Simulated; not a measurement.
Debugging a ladder of methods at one geometry of CH7AlSSi, SMILES [CH3][Al]([SiH3])[SH] (Python API).

The script, `methods.py`:
```python
"""CH7AlSSi at several levels of theory."""

from dataclasses import dataclass
import warnings

import dft as az


@dataclass
class RunConfig:
    basis: str = "cc-pVDZ"


opts = RunConfig()

GEOMETRY = """
C    -0.37650    1.60090   -0.91450
Al   -0.49010   -0.18630   -0.14620
Si    1.06790   -0.82130    1.46390
S    -1.99890   -1.64250   -0.82520
H     0.55510    1.79300   -1.44390
H    -0.55070    2.41150   -0.11980
H    -1.21570    1.76060   -1.66360
H     0.88300   -2.19390    1.88260
H     0.99480    0.08260    2.68640
H     2.45380   -0.71810    0.92970
H    -1.25720   -2.14340   -1.82880
"""


def main() -> None:
    warnings.simplefilter("ignore", az.DeckWarning)

    system = az.Crystal.molecule()
    for line in GEOMETRY.strip().splitlines():
        symbol, *xyz = line.split()
        system = system.atom(symbol, [float(v) for v in xyz])

    calc = system.calculation().basis(gaussian=opts.basis)

    methods = ["mp2", "ccsd", "ccsd_t"]
    reports = [calc.correlation(m).report for m in methods]
    print(f"Hartree-Fock reference {reports[0]['reference_energy_ev'] / 27.211386246:.6f} Ha")
    best = reports[-1]["free_energy_ev"] - reports[-1]["reference_energy_ev"]
    for method, each in zip(methods, reports):
        gained = each["free_energy_ev"] - each["reference_energy_ev"]
        print(f"{method:8s} total {each['free_energy_ev'] / 27.211386246:.6f} Ha  correlation {gained:9.4f} eV  ({100 * gained / best:.1f} % of the last)")


if __name__ == "__main__":
    main()
```

```console
$ python methods.py
Traceback (most recent call last):
  File "methods.py", line 51, in <module>
    main()
    ~~~~^^
  File "methods.py", line 42, in main
    reports = [calc.correlation(m).report for m in methods]
               ^^^^^^^^^^^^^^^^^^^^^^^^^^
AttributeError: 'Calculation' object has no attribute 'report'
$ echo $?
1
```

Find the fault and give the corrected script.

The fault: the calculation is never run. Mended:

```diff
--- before
+++ after
@@ -41,3 +41,3 @@
     methods = ["mp2", "ccsd", "ccsd_t"]
-    reports = [calc.correlation(m).report for m in methods]
+    reports = [calc.correlation(m).run(threads=1).report for m in methods]
     print(f"Hartree-Fock reference {reports[0]['reference_energy_ev'] / 27.211386246:.6f} Ha")
```

The mended script runs so:

```console
$ python methods.py
Hartree-Fock reference -970.354704 Ha
mp2      total -970.802301 Ha  correlation  -12.1797 eV  (84.7 % of the last)
ccsd     total -970.869126 Ha  correlation  -13.9981 eV  (97.3 % of the last)
ccsd_t   total -970.883161 Ha  correlation  -14.3800 eV  (100.0 % of the last)
```

Total energies depend on the basis set; only differences at equal settings carry meaning. The geometry is a force-field or estimated start, not a minimum of this method, and the basis set is short of its limit. A lower total doesn't mark the better method: functionals have no common bound, and MP2 and coupled cluster aren't variational. Inner cores stay frozen, so this is valence correlation. For Al to Cl the sets with a tight d function, cc-pV(X+d)Z, are usual. It ran for 22 s on 1 thread of Arm Neoverse V1 (shared host), peak memory 0.43 GiB.
